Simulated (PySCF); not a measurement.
# C4H6Br2: runs on many settings

Aim: see how C4H6Br2 (`Br[C@H]1C[C@H](Br)C1`) answers to the choice of functional, basis, grid and SCF options.

The runs use PySCF 2.14.0, with density-fitted response routines of our own; the level of theory stands in each step. All values are computed, except where a source is named. Atoms are numbered from 0 throughout.

## (1) The starting structure

12 atoms, charge 0, multiplicity 1; geometry from: GFN2-xTB.

Bonds of the start (Å): Br0–C1 1.96, C1–C2 1.53, C2–C3 1.53, C3–Br4 1.95, C3–C5 1.53, C5–C1 1.53, C1–H6 1.09, C2–H7 1.09, C2–H8 1.09, C3–H9 1.09, C5–H10 1.09, C5–H11 1.09.

## (2) Excited states and response: PBE/6-311G**

The job: settings as JSON, then the geometry in Å.

```
{"job": {"kind": "uv", "xc": "PBE", "basis": "6-311G**", "nstates": 6, "ntriplets": 2, "tda": true, "grid": 4}, "charge": 0, "multiplicity": 1}
Br     2.208687     1.490094     0.085101
C      1.078541    -0.086828    -0.174344
C      0.147967    -0.364548     1.011847
C     -1.016838     0.197806     0.190878
Br    -2.628703    -0.904471     0.123070
C     -0.139680     0.183314    -1.065167
H      1.748341    -0.888550    -0.478510
H      0.054617    -1.429651     1.218941
H      0.369442     0.158692     1.940026
H     -1.341061     1.190618     0.497613
H     -0.353537    -0.651868    -1.730983
H     -0.126577     1.104708    -1.644500
```

With the program's defaults for keys left out, this is: TDA PBE/6-311G**, vertical, gas phase, core orbitals frozen in the response.

Launch:

```
> OMP_NUM_THREADS=1 python probes_run.py task.json out
```

The driver reads the jobs from task.json and runs them one after another.

What it wrote:

```text
coarse grid: 50216 points
cycle   1  E = -5303.2098236828  dE = -6.560e+00  |g| = 3.081e+00  |ddm| = 3.063e+00
cycle   2  E = -5303.1366946429  dE =  7.313e-02  |g| = 1.434e+00  |ddm| = 9.936e-01
cycle   3  E = -5303.1091609278  dE =  2.753e-02  |g| = 1.073e+00  |ddm| = 1.440e+00
cycle   4  E = -5303.2779020742  dE = -1.687e-01  |g| = 3.483e-01  |ddm| = 1.208e+00
cycle   5  E = -5303.3106206795  dE = -3.272e-02  |g| = 6.069e-02  |ddm| = 4.047e-01
cycle   6  E = -5303.3114115213  dE = -7.908e-04  |g| = 2.141e-02  |ddm| = 6.371e-02
cycle   7  E = -5303.3115160746  dE = -1.046e-04  |g| = 4.678e-03  |ddm| = 1.657e-02
cycle   8  E = -5303.3115205977  dE = -4.523e-06  |g| = 4.997e-04  |ddm| = 5.776e-03
final grid: 269056 points
cycle   9  E = -5303.3115547788  dE =  5.932e-09  |g| = 8.860e-04  |ddm| = 3.749e-03
cycle  10  E = -5303.3115541700  dE =  6.088e-07  |g| = 1.837e-03  |ddm| = 2.870e-03
cycle  11  E = -5303.3115549726  dE = -8.026e-07  |g| = 1.739e-04  |ddm| = 1.839e-03
cycle  12  E = -5303.3115549796  dE = -7.031e-09  |g| = 4.213e-05  |ddm| = 1.902e-04
cycle  13  E = -5303.3115549801  dE = -4.320e-10  |g| = 1.450e-05  |ddm| = 5.657e-05
converged SCF energy = -5303.3115549801

Static polarisability (au): isotropic 75.577, principal 57.246 60.361 109.125

Singlet excitations
state   eV       nm        f      main configurations
  1   5.2722    235.2   0.00296   H->L 0.91
  2   5.2918    234.3   0.00064   H-1->L 0.85, H-2->L 0.08
  3   5.3937    229.9   0.00035   H-1->L+1 0.79, H-2->L 0.10, H-2->L+1 0.08
  4   5.4128    229.1   0.00437   H->L+1 0.81, H-3->L 0.12
  5   5.8114    213.3   0.00127   H-3->L 0.78, H->L+1 0.16
  6   5.8241    212.9   0.00023   H-2->L 0.80, H-1->L+1 0.13

Triplet excitations (Tamm-Dancoff, eV): 4.9874 4.9896
```

Wall time 52 s (1 thread, shared host).

The orbitals next to the gap, with their largest atomic shares:

```tsv
orbital	eV	atoms
HOMO−3	-6.95	Br0 53 %, Br4 41 %
HOMO−2	-6.91	Br0 46 %, Br4 40 %
HOMO−1	-6.57	Br4 46 %, Br0 40 %
HOMO	-6.55	Br4 48 %, Br0 35 %
LUMO	-1.39	Br0 34 %, C1 29 %, Br4 7 %
LUMO+1	-1.29	Br4 35 %, C3 29 %, Br0 10 %
LUMO+2	0.67	H6 28 %, H9 19 %, C1 10 %
```

With each of the 6 states as a Gaussian band of 0.4 eV half-width at 1/e, the curve within the window shown has maxima at 230 nm (ε 340) L/(mol cm). Beyond the last state computed it falls off for lack of states. The curve at chosen wavelengths:

(nm, ε (L/mol/cm)): (202, 43), (204, 57), (207, 84), (209, 106), (212, 143), (214, 171), (217, 216), (219, 246), (222, 288), (224, 312), (227, 336), (229, 344), (232, 341), (234, 330), (237, 302), (239, 278), (242, 236), (244, 207), (247, 165), (249, 139), (252, 104), (254, 84), (257, 60), (259, 47), (262, 32), (264, 24)

Leading natural transition orbitals of singlet state 4: the hole lies on Br0 62 %; Br4 20 %; the particle on Br4 42 %; C3 28 %.

Leading natural transition orbitals of singlet state 1: the hole lies on Br4 66 %; Br0 16 %; the particle on Br0 40 %; C1 28 %.

Ground-state properties from the same run:

```tsv
property	computed
dipole moment (D)	0.73
polarisability (Å³)	11.20
HOMO–LUMO gap (eV)	5.16
−ε(HOMO) (eV)	6.55
```

Orbitals, density, ELF and potential are computed afterwards from the orbital file.

Frontier orbitals at PBE/6-311G**, with the share of their density that lies nearest to each atom:

```tsv
orbital	energy (eV)	lies on
HOMO	-6.55	Br4 46 %; Br0 34 %
LUMO	-1.39	Br0 36 %; C1 25 %; Br4 7 %
```

ELF in a plane through or near 4 of the atoms.

Ten even steps from ' ' (0.00) to '@' (0.93):
```
                                                        
                                                        
                                                        
                                                        
                      ..::::::..                        
                      ..==++++++::      ::--::..        
          ....        ::++##%%##==    ::**##**==..      
        ::----::    ..==**..::##==  ..**%%@@%%##--      
      ..==++++--::==++%%@@++==##++--==**--++##%%++..    
      ::++****==--**==::**==--++++**##::##**--##++..    
      ::++****==--**--++**==--++++**##::##++::%%++..    
      ..==**++--::--++%%@@**==##++--==**--++##%%++..    
        ::----..    ..==++::..##==  ..**%%@@%%##--      
          ....        ::++######==    ::**##**==..      
                      ..==++++++::      ::--::..        
                      ..::::::..                        
                                                        
                                                        
                                                        
                                                        
```
The map spans 10.7 Å across and 8.9 Å up, centred on the molecule. Atoms in the plane (x, y in Å): C1 (-1.0, 0.0), C2 (0.0, 1.1), Br4 (2.8, 0.0), C5 (0.0, -1.1).

On the surface of density 0.002 e/bohr³ the electrostatic potential runs from -0.54 V near Br4 to 1.15 V near H6.

## (3) J couplings: CAM-B3LYP/6-31G

The job, as its differences from that of step 2:

```diff
@@ -1,2 +1,2 @@
-{"job": {"kind": "uv", "xc": "PBE", "basis": "6-311G**", "nstates": 6, "ntriplets": 2, "tda": true, "grid": 4}, "charge": 0, "multiplicity": 1}
+{"job": {"kind": "j", "xc": "CAM-B3LYP", "basis": "6-31G"}, "charge": 0, "multiplicity": 1}
 Br     2.208687     1.490094     0.085101
```

With the program's defaults for keys left out, this is: CAM-B3LYP/6-31G indirect spin-spin coupling, non-relativistic, gas phase.

What it wrote:

```text
coarse grid: 50216 points
cycle   1  E = -5303.6381150251  dE = -1.241e+00  |g| = 3.918e-01  |ddm| = 3.277e+00
cycle   2  E = -5303.6438698972  dE = -5.755e-03  |g| = 4.192e-01  |ddm| = 1.263e+00
cycle   3  E = -5303.6816212910  dE = -3.775e-02  |g| = 3.442e-02  |ddm| = 5.351e-01
cycle   4  E = -5303.6819369406  dE = -3.156e-04  |g| = 1.829e-02  |ddm| = 6.978e-02
cycle   5  E = -5303.6820234297  dE = -8.649e-05  |g| = 2.775e-03  |ddm| = 3.463e-02
cycle   6  E = -5303.6820265707  dE = -3.141e-06  |g| = 1.130e-03  |ddm| = 7.735e-03
final grid: 103216 points
cycle   7  E = -5303.6819743285  dE = -1.550e-07  |g| = 9.800e-04  |ddm| = 3.017e-03
cycle   8  E = -5303.6819743651  dE = -3.655e-08  |g| = 8.847e-04  |ddm| = 1.743e-03
cycle   9  E = -5303.6819745255  dE = -1.604e-07  |g| = 4.504e-05  |ddm| = 8.741e-04
cycle  10  E = -5303.6819745261  dE = -6.039e-10  |g| = 1.702e-05  |ddm| = 8.082e-05
converged SCF energy = -5303.6819745261

Indirect spin-spin couplings (Hz)
  i      j    bonds     total        FC       PSO       DSO        SD
  1 C    2 C    1     41.868    41.296     0.220     0.352         -
  1 C    3 C    2     -4.753    -4.852    -0.083     0.181         -
  1 C    5 C    1     41.839    41.266     0.221     0.352         -
  1 C    6 H    1    174.660   173.217    -0.123     1.565         -
  1 C    7 H    2     -2.881    -3.329     0.223     0.225         -
  1 C    8 H    2     -6.789    -7.143     0.182     0.171         -
  1 C    9 H    3      2.289     2.250    -0.015     0.054         -
  1 C   10 H    2     -2.889    -3.338     0.223     0.225         -
  1 C   11 H    2     -6.798    -7.152     0.182     0.172         -
  2 C    3 C    1     43.001    42.399     0.246     0.357         -
  2 C    5 C    2     -5.731    -5.707    -0.136     0.111         -
  2 C    6 H    2     -2.859    -3.067     0.138     0.070         -
  2 C    7 H    1    158.532   156.655     0.603     1.273         -
  2 C    8 H    1    157.898   156.076     0.561     1.262         -
  2 C    9 H    2     -3.229    -3.501     0.125     0.147         -
  2 C   10 H    3      1.537     1.559     0.035    -0.057         -
  2 C   11 H    3      6.410     6.584     0.112    -0.285         -
  3 C    5 C    1     43.003    42.399     0.247     0.357         -
  3 C    6 H    3     10.931    11.014     0.095    -0.177         -
  3 C    7 H    2     -7.354    -7.757     0.167     0.236         -
  3 C    8 H    2     -4.064    -4.373     0.116     0.193         -
  3 C    9 H    1    175.346   173.813    -0.106     1.639         -
  3 C   10 H    2     -7.349    -7.751     0.167     0.236         -
  3 C   11 H    2     -4.063    -4.372     0.116     0.193         -
  5 C    6 H    2     -2.856    -3.064     0.139     0.070         -
  5 C    7 H    3      1.537     1.558     0.035    -0.057         -
  5 C    8 H    3      6.414     6.588     0.112    -0.285         -
  5 C    9 H    2     -3.233    -3.504     0.124     0.147         -
  5 C   10 H    1    158.589   156.713     0.603     1.273         -
  5 C   11 H    1    157.942   156.120     0.561     1.261         -
  6 H    7 H    3     10.365     9.575    -0.172     0.963         -
  6 H    8 H    3      2.141     2.771     0.624    -1.254         -
  6 H    9 H    4     -1.444    -0.455     0.832    -1.820         -
  6 H   10 H    3     10.360     9.569    -0.173     0.964         -
  6 H   11 H    3      2.141     2.771     0.624    -1.253         -
  7 H    8 H    2    -19.840   -19.467     0.869    -1.242         -
  7 H    9 H    3      7.418     8.387     0.807    -1.777         -
  7 H   10 H    4      0.549     0.307     0.037     0.206         -
  7 H   11 H    4     -2.938    -1.887     0.848    -1.899         -
  8 H    9 H    3     10.311     9.410    -0.193     1.094         -
  8 H   10 H    4     -2.937    -1.886     0.848    -1.898         -
  8 H   11 H    4      3.052     3.749     0.616    -1.314         -
  9 H   10 H    3      7.417     8.386     0.807    -1.776         -
  9 H   11 H    3     10.310     9.409    -0.193     1.095         -
 10 H   11 H    2    -19.812   -19.438     0.870    -1.244         -
```

Run time: 21 s. Hardware: 1 thread, shared host.

This basis has no tight s functions, so the Fermi-contact terms are rough.

Couplings of 1 Hz or more, nine at most for each number of bonds, with means over like pairs (isotopes 13C, 1H):

```tsv
pair	bonds	J (Hz)	Fermi contact (Hz)	dihedral (°)
C1–H6	1	175.0	173.5	–
C2–H7	1	158.2	156.4	–
C1–C2	1	42.4	41.8	–
H7–H8	2	-19.8	-19.5	–
C1–H8	2	-7.1	-7.5	–
C2–C5	2	-5.7	-5.7	–
C1–C3	2	-4.8	-4.9	–
C1–H7	2	-3.5	-3.9	–
C2–H6	2	-3.0	-3.3	–
H6–H7	3	10.3	9.5	-17
C1–H9	3	6.6	6.6	–
H6–H8	3	4.8	5.6	–
C2–H10	3	4.0	4.1	–
H7–H11	4	-2.9	-1.9	–
H7–H10	4	1.8	2.0	–
H6–H9	4	-1.4	-0.5	–
```

Where two rows join the same classes of atoms, they are the two kinds of pair (J and J′ of an AA′XX′ pattern), each a mean over its own pairs alone.

The spin-dipole term was not solved, so all couplings lack that part.

The response was solved for the nuclei of C, H alone, so couplings that need other nuclei can be missing.

Quadrupole couplings from the field gradients of the same density:

```tsv
atom	isotope	eQq/h (MHz)	η
Br0	79Br	512.5	0.01
Br4	79Br	506.9	0.01
```

## (4) TDDFT and polarisability: BHandHLYP/cc-pVDZ in water

The job, as its differences from that of step 3:

```diff
@@ -1,2 +1,2 @@
-{"job": {"kind": "j", "xc": "CAM-B3LYP", "basis": "6-31G"}, "charge": 0, "multiplicity": 1}
+{"job": {"kind": "uv", "xc": "BHandHLYP", "basis": "cc-pVDZ", "solvent": "water", "nstates": 6, "ntriplets": 0, "tda": false, "scf": {"damp": 0.1, "conv": 1e-07}}, "charge": 0, "multiplicity": 1}
 Br     2.208687     1.490094     0.085101
```

Level: TDDFT BHandHLYP/cc-pVDZ, vertical, IEF-PCM water (non-equilibrium linear response), core orbitals frozen in the response.

What it wrote:

```text
damping 0.10 in the first 6 cycles
final grid: 103216 points
cycle   1  E = -5304.1290830688  dE = -1.185e+00  |g| = 3.185e-01  |ddm| = 5.861e+00
cycle   2  E = -5304.1477900791  dE = -1.871e-02  |g| = 2.448e-01  |ddm| = 1.063e+00
cycle   3  E = -5304.1516733198  dE = -3.883e-03  |g| = 2.077e-01  |ddm| = 7.577e-01
cycle   4  E = -5304.1535657612  dE = -1.892e-03  |g| = 1.921e-01  |ddm| = 6.376e-01
cycle   5  E = -5304.1550792014  dE = -1.513e-03  |g| = 1.741e-01  |ddm| = 5.847e-01
cycle   6  E = -5304.1525596116  dE =  2.520e-03  |g| = 2.009e-01  |ddm| = 5.968e-01
cycle   7  E = -5304.1495048711  dE =  3.055e-03  |g| = 2.262e-01  |ddm| = 6.801e-01
cycle   8  E = -5304.1630749885  dE = -1.357e-02  |g| = 3.827e-03  |ddm| = 3.608e-01
cycle   9  E = -5304.1630782933  dE = -3.305e-06  |g| = 1.204e-03  |ddm| = 8.332e-03
cycle  10  E = -5304.1630786625  dE = -3.692e-07  |g| = 8.418e-05  |ddm| = 2.333e-03
cycle  11  E = -5304.1630786650  dE = -2.463e-09  |g| = 2.615e-05  |ddm| = 2.448e-04
converged SCF energy = -5304.1630786650

Static polarisability (au): isotropic 90.962, principal 71.242 73.110 128.533

Singlet excitations
state   eV       nm        f      main configurations
  1   6.5892    188.2   0.00010   H->L 0.54, H-3->L+1 0.18, H-3->L 0.16
  2   6.5913    188.1   0.00000   H-1->L 0.50, H-2->L+1 0.20, H-2->L 0.17
  3   6.6419    186.7   0.00200   H->L+1 0.54, H-3->L 0.20, H-3->L+1 0.12
  4   6.6537    186.3   0.00004   H-1->L+1 0.49, H-2->L 0.21, H-2->L+1 0.16
  5   8.2589    150.1   0.00002   H-2->L 0.45, H-1->L+1 0.34, H-5->L 0.12
  6   8.2920    149.5   0.10423   H-3->L 0.44, H->L+1 0.33, H-3->L+1 0.11
```

Run time: 25 s. Hardware: 1 thread, shared host.

Key values: HOMO -8.82 eV, LUMO 1.19 eV; lowest singlet 6.59 eV.

## (5) Ultraviolet spectrum: PBE0/def2-SVPD in chloroform

The job, as its differences from that of step 4:

```diff
@@ -1,2 +1,2 @@
-{"job": {"kind": "uv", "xc": "BHandHLYP", "basis": "cc-pVDZ", "solvent": "water", "nstates": 6, "ntriplets": 0, "tda": false, "scf": {"damp": 0.1, "conv": 1e-07}}, "charge": 0, "multiplicity": 1}
+{"job": {"kind": "uv", "xc": "PBE0", "basis": "def2-SVPD", "solvent": "chloroform", "nstates": 12, "ntriplets": 0, "tda": false, "scf": {"guess": "sap"}}, "charge": 0, "multiplicity": 1}
 Br     2.208687     1.490094     0.085101
```

Method: TDDFT PBE0/def2-SVPD, vertical, IEF-PCM chloroform (non-equilibrium linear response), core orbitals frozen in the response.

What it wrote:

```text
final grid: 103216 points
cycle   1  E = -5243.1843336924  dE =  3.944e+01  |g| = 8.235e+00  |ddm| = 9.944e+01
cycle   2  E = -4917.1361409652  dE =  3.260e+02  |g| = 2.553e+01  |ddm| = 6.433e+02
cycle   3  E = -5245.1489642834  dE = -3.280e+02  |g| = 1.154e+01  |ddm| = 4.241e+02
cycle   4  E = -5273.8408110536  dE = -2.869e+01  |g| = 8.596e+00  |ddm| = 1.455e+02
cycle   5  E = -5279.5528932187  dE = -5.712e+00  |g| = 8.126e+00  |ddm| = 4.018e+01
cycle   6  E = -5285.3343755914  dE = -5.781e+00  |g| = 7.232e+00  |ddm| = 5.719e+01
cycle   7  E = -5288.6888667966  dE = -3.354e+00  |g| = 6.415e+00  |ddm| = 5.484e+01
cycle   8  E = -5293.3143349232  dE = -4.625e+00  |g| = 5.319e+00  |ddm| = 3.430e+01
cycle   9  E = -5294.4596250301  dE = -1.145e+00  |g| = 4.663e+00  |ddm| = 1.889e+01
cycle  10  E = -5282.1412066373  dE =  1.232e+01  |g| = 7.166e+00  |ddm| = 2.930e+01
cycle  11  E = -5302.7196279122  dE = -2.058e+01  |g| = 6.870e-01  |ddm| = 1.474e+01
cycle  12  E = -5302.7897750330  dE = -7.015e-02  |g| = 4.750e-01  |ddm| = 2.374e+00
cycle  13  E = -5302.8292904924  dE = -3.952e-02  |g| = 8.996e-02  |ddm| = 7.743e-01
cycle  14  E = -5302.8309756553  dE = -1.685e-03  |g| = 4.496e-02  |ddm| = 2.726e-01
cycle  15  E = -5302.8314315452  dE = -4.559e-04  |g| = 1.890e-02  |ddm| = 1.189e-01
cycle  16  E = -5302.8315235316  dE = -9.199e-05  |g| = 3.330e-03  |ddm| = 5.369e-02
cycle  17  E = -5302.8315253819  dE = -1.850e-06  |g| = 7.032e-04  |ddm| = 9.837e-03
cycle  18  E = -5302.8315255155  dE = -1.336e-07  |g| = 4.247e-04  |ddm| = 2.599e-03
cycle  19  E = -5302.8315255564  dE = -4.086e-08  |g| = 4.908e-05  |ddm| = 7.702e-04
cycle  20  E = -5302.8315255571  dE = -6.912e-10  |g| = 1.462e-05  |ddm| = 1.900e-04
converged SCF energy = -5302.8315255571

Static polarisability (au): isotropic 113.439, principal 94.486 99.007 146.826

Singlet excitations
state   eV       nm        f      main configurations
  1   6.0188    206.0   0.00058   H->L 0.78, H-3->L 0.11, H-3->L+1 0.10
  2   6.0549    204.8   0.00027   H-1->L 0.68, H-2->L 0.17, H-2->L+1 0.11
  3   6.0712    204.2   0.00422   H->L+1 0.76, H-3->L 0.15
  4   6.0996    203.3   0.00048   H-1->L+1 0.68, H-2->L+1 0.16, H-2->L 0.12
  5   6.8521    180.9   0.00001   H-2->L 0.66, H-1->L 0.18, H-1->L+1 0.10
  6   6.8583    180.8   0.00349   H-2->L+1 0.67, H-1->L+1 0.17, H-1->L 0.10
  7   6.8942    179.8   0.01424   H-3->L 0.69, H->L+1 0.19
  8   6.9547    178.3   0.00019   H-3->L+1 0.76, H->L 0.14
  9   7.5484    164.3   0.18509   H->L+2 0.86, H-3->L+4 0.09
 10   7.5788    163.6   0.00206   H-1->L+2 0.86, H-2->L+4 0.11
 11   7.7161    160.7   0.02898   H->L+3 0.36, H->L+4 0.32, H-3->L+2 0.26
 12   7.7188    160.6   0.22147   H-1->L+4 0.37, H-2->L+2 0.36, H-1->L+3 0.24
```


Key values: HOMO -7.86 eV, LUMO -0.38 eV; lowest singlet 6.02 eV.

(Continued in part 2 of 2.)
